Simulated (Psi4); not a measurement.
# doublet CH2BClN: levels of theory compared

Wanted: a comparison of 3 runs (UBHLYP/6-311+G**, UM06-L/6-311+G**, UPBE0/6-311+G**) of doublet CH2BClN. 

Program for the calculation: Psi4 1.11.

1 further run of the same task is left out (set aside as unsound or not needed).

### Step 1. The molecule

CH2BClN: 6 atoms, total charge 0, spin state doublet. SMILES of the parent species: `N#C[BH2-]Cl`. The shape is that of a GFN2-xTB optimisation. That shape belongs to the parent species and isn't relaxed for this state.

Bond lengths: N1–C2 1.154 Å, C2–B3 1.552 Å, B3–Cl4 1.902 Å, B3–H5 1.204 Å, B3–H6 1.204 Å. Angles: N1–C2–B3 178.4°, C2–B3–Cl4 106.9°, C2–B3–H5 110.9°, C2–B3–H6 110.9°, Cl4–B3–H5 107.2°, Cl4–B3–H6 107.2°, H5–B3–H6 113.4°.

### Step 2. Energy and forces at UBHLYP/6-311+G(d,p) (run 1)

The input, job.dat:

```
memory 1600 MB

molecule geom {
  0 2
  N      0.748440    -1.948810     0.803570
  C      0.407250    -0.921870     0.403380
  B     -0.014820     0.476550    -0.120510
  Cl    -1.756250     0.286900    -0.862510
  H      0.712530     0.840480    -1.008000
  H     -0.097150     1.266750     0.784080
  symmetry c1
  no_reorient
  no_com
}

set {
  reference            uks
  puream               true
  e_convergence        1e-09
  d_convergence        1e-08
  scf_type             pk
  dft_radial_points    99
  dft_spherical_points 590
  maxiter              200
}

e, wfn = gradient("bhhlyp/6-311+G**", return_wfn=True)
```

Run with:

```
$ psi4 -n 1 job.dat job.out
```

job.out:

```text
[...]
  Running in c1 symmetry.
[...]
  Nuclear repulsion =  112.953645718112071
[...]
  Multiplicity = 2
[...]
  Nalpha       = 19
  Nbeta        = 18
[...]
    Number of basis functions: 108
[...]
   @UKS iter   1:  -578.81680158922131   -6.60772e-01   5.19648e-03 DIIS/ADIIS
[...]
   @UKS iter  19:  -579.00066223301883   -6.93490e-12   8.09183e-09 DIIS
[...]
   @S^2 Observed:                7.610587061E-01
[...]
  @UKS Final Energy:  -579.00066223301883
   => Energetics <=
    Nuclear Repulsion Energy =            112.9536457181120710
    One-Electron Energy =               -1018.2453968437851017
    Two-Electron Energy =                 349.5868855366412049
    DFT Exchange-Correlation Energy =     -23.2957966439870106
    Empirical Dispersion Energy =           0.0000000000000000
    VV10 Nonlocal Energy =                  0.0000000000000000
    Total Energy =                       -579.0006622330189430
[...]
  -Total Gradient:
     Atom            X                  Y                   Z
    ------   -----------------  -----------------  -----------------
       1        0.005728657798    -0.017751060195     0.006875892310
       2       -0.008942715614     0.015927789689    -0.007918435148
       3        0.020339486882     0.037330837731     0.000307278332
       4       -0.016489698694    -0.009523840389    -0.005194398372
       5       -0.000335002062    -0.012995685731     0.002972925523
       6       -0.000300356420    -0.012982300457     0.002955526625
[...]
```

Run time: 31 s. Hardware: 1 thread of Intel Xeon 6975P-C (Granite Rapids), shared host; peak memory 0.59 GiB.

### Step 3. Energy and forces at UM06-L/6-311+G(d,p) (run 2)

The input, job.inp:

```
memory 1600 MB

molecule mol {
  0 2
  N      0.748440    -1.948810     0.803570
  C      0.407250    -0.921870     0.403380
  B     -0.014820     0.476550    -0.120510
  Cl    -1.756250     0.286900    -0.862510
  H      0.712530     0.840480    -1.008000
  H     -0.097150     1.266750     0.784080
  units angstrom
  symmetry c1
}

set globals {
  basis                6-311+G**
  reference            uks
  puream               true
  e_convergence        1e-09
  d_convergence        1e-08
  scf_type             pk
  dft_radial_points    99
  dft_spherical_points 590
  maxiter              200
}

energy_value = gradient('m06-l')
```

Run with:

```
$ psi4 -i job.inp -o job.out -n 1
```

job.out:

```text
[...]
  Running in c1 symmetry.
[...]
  Nuclear repulsion =  112.953645718112071
[...]
  Multiplicity = 2
[...]
  Nalpha       = 19
  Nbeta        = 18
[...]
    Number of basis functions: 108
[...]
   @UKS iter   1:  -578.66409221795891   -2.81259e-01   7.29570e-03 ADIIS/DIIS
[...]
   @UKS iter  17:  -579.06707519968325   -8.29914e-12   5.95260e-09 DIIS
[...]
   @S^2 Observed:                7.544673146E-01
[...]
  @UKS Final Energy:  -579.06707519968325
   => Energetics <=
    Nuclear Repulsion Energy =            112.9536457181120710
    One-Electron Energy =               -1018.6982900153898299
    Two-Electron Energy =                 371.9762842259065110
    DFT Exchange-Correlation Energy =     -45.2987151283119900
    Empirical Dispersion Energy =           0.0000000000000000
    VV10 Nonlocal Energy =                  0.0000000000000000
    Total Energy =                       -579.0670751996832450
[...]
  -Total Gradient:
     Atom            X                  Y                   Z
    ------   -----------------  -----------------  -----------------
       1       -0.010953422887     0.032574226187    -0.012722984244
       2        0.007833534270    -0.039673346120     0.012984106114
       3        0.025658406509     0.039873430501     0.002088568958
       4       -0.015626664609    -0.008241159599    -0.005107001584
       5       -0.003603945709    -0.012188224102     0.001682123054
       6       -0.003301248464    -0.012312623409     0.001070715258
[...]
```

Run time: 56 s. Hardware: 1 thread of Intel Xeon 6975P-C (Granite Rapids), shared host; peak memory 0.59 GiB.

### Step 4. Energy and gradient at UPBE0/6-311+G(d,p) (run 3)

The input, job.py:

```python
import psi4

psi4.set_memory(1600000000)
psi4.set_num_threads(1)
psi4.set_output_file('ch2bcln.out', False)

molecule = psi4.geometry("""
0 2
N      1.41434662    -3.68271717     1.51852722
C      0.76959096    -1.74208182     0.76227772
B     -0.02800574     0.90054898    -0.22773090
Cl    -3.31883151     0.54216243    -1.62990768
H      1.34648656     1.58827701    -1.90484393
H     -0.18358689     2.39381057     1.48169646
units bohr
symmetry c1
no_reorient
no_com
""")

psi4.set_options({
    'basis': '6-311+G**',
    'reference': 'uks',
    'puream': True,
    'e_convergence': 1e-09,
    'd_convergence': 1e-08,
    'scf_type': 'pk',
    'dft_radial_points': 99,
    'dft_spherical_points': 590,
    'maxiter': 200,
})

e_tot, wfn = psi4.gradient("pbe0", molecule=molecule, return_wfn=True)
psi4.oeprop(wfn, "DIPOLE", "MULLIKEN_CHARGES", "QUADRUPOLE")
print('gradient / Eh bohr^-1')
print(e_tot.np.round(6))
print(f'energy = {wfn.energy():.10f} Eh')
for k, v in sorted(psi4.core.scalar_variables().items()):
    print(f'{k:45s} {v:18.10f}')
```

Run with:

```
$ python job.py
```

ch2bcln.out:

```text
[...]
  Running in c1 symmetry.
[...]
  Nuclear repulsion =  112.953645730134340
[...]
  Multiplicity = 2
[...]
  Nalpha       = 19
  Nbeta        = 18
[...]
    Number of basis functions: 108
[...]
   @UKS iter   1:  -578.48364653026363   -4.21477e-01   6.35066e-03 ADIIS/DIIS
[...]
   @UKS iter  17:  -578.77721242353687   -2.50111e-12   7.90332e-09 DIIS
[...]
   @S^2 Observed:                7.566215317E-01
[...]
  @UKS Final Energy:  -578.77721242353687
   => Energetics <=
    Nuclear Repulsion Energy =            112.9536457301343404
    One-Electron Energy =               -1018.4068717108042392
    Two-Electron Energy =                 360.6833742729826326
    DFT Exchange-Correlation Energy =     -34.0073607158496429
    Empirical Dispersion Energy =           0.0000000000000000
    VV10 Nonlocal Energy =                  0.0000000000000000
    Total Energy =                       -578.7772124235368665
[...]
  -Total Gradient:
     Atom            X                  Y                   Z
    ------   -----------------  -----------------  -----------------
       1       -0.005473812637     0.015814485551    -0.006230211103
       2        0.001972963736    -0.020778593814     0.005806507822
       3        0.030672880400     0.044238641311     0.003327469785
       4       -0.019077586848    -0.009126423381    -0.006457183650
       5       -0.005471338995    -0.014338279586     0.004900249019
       6       -0.002622838665    -0.015802341639    -0.001348500349
[...]
```

The script printed:

```text
Memory set to   1.490 GiB by Python driver.
  Threads set to 1 by Python driver.
gradient / Eh bohr^-1
[[-0.005474  0.015814 -0.00623 ]
 [ 0.001973 -0.020779  0.005807]
 [ 0.030673  0.044239  0.003327]
 [-0.019078 -0.009126 -0.006457]
 [-0.005471 -0.014338  0.0049  ]
 [-0.002623 -0.015802 -0.001349]]
energy = -578.7772124235 Eh
CURRENT ENERGY                                   -578.7772124235
CURRENT REFERENCE ENERGY                         -578.7772124235
DD SOLVATION ENERGY                                 0.0000000000
DFT FUNCTIONAL TOTAL ENERGY                      -578.7772124235
DFT TOTAL ENERGY                                 -578.7772124235
DFT VV10 ENERGY                                     0.0000000000
DFT XC ENERGY                                     -34.0073607158
GRID ELECTRONS ALPHA                               18.9999999628
GRID ELECTRONS BETA                                17.9999999509
GRID ELECTRONS TOTAL                               36.9999999138
NUCLEAR REPULSION ENERGY                          112.9536457301
ONE-ELECTRON ENERGY                             -1018.4068717108
PCM POLARIZATION ENERGY                             0.0000000000
PE ENERGY                                           0.0000000000
SCF ITERATION ENERGY                             -578.7772124235
SCF ITERATIONS                                     17.0000000000
SCF TOTAL ENERGY                                 -578.7772124235
TWO-ELECTRON ENERGY                               360.6833742730
XC GRID RADIAL POINTS                              99.0000000000
XC GRID SPHERICAL POINTS                          590.0000000000
XC GRID TOTAL POINTS                           338357.0000000000
```

Wall time 34 s (1 thread of Intel Xeon 6975P-C (Granite Rapids), shared host); peak memory 0.59 GiB.

### Step 5. Overview of the runs

```csv
run,level,energy (Eh),dipole moment (D),HOMO energy (eV),LUMO energy (eV),wall time
1,UBHLYP/6-311+G**,-579.000662,3.81,-10.45,-6.54,31 s
2,UM06-L/6-311+G**,-579.067075,2.75,-8.40,-7.87,56 s
3,UPBE0/6-311+G**,-578.777212,3.12,-9.67,-7.26,34 s
```

### Step 6. Outcome

| quantity | value |
| --- | --- |
| run 3: total energy | -578.77721 Eh |
| run 3: dipole moment | 3.12 D |
| run 3: HOMO energy (highest over α and β) | -9.67 eV |
| run 3: LUMO energy (lowest over α and β) | -7.26 eV |
| run 3: ⟨S²⟩ | 0.757 |
| run 3: largest force on an atom | 2.773 eV/Å |

What this shows: The dipole moment (its size) runs from 2.75 D (UM06-L/6-311+G**) to 3.81 D (UBHLYP/6-311+G**). Totals of different functionals can't be ranked against each other. All runs together took 2 min, the longest 56 s.
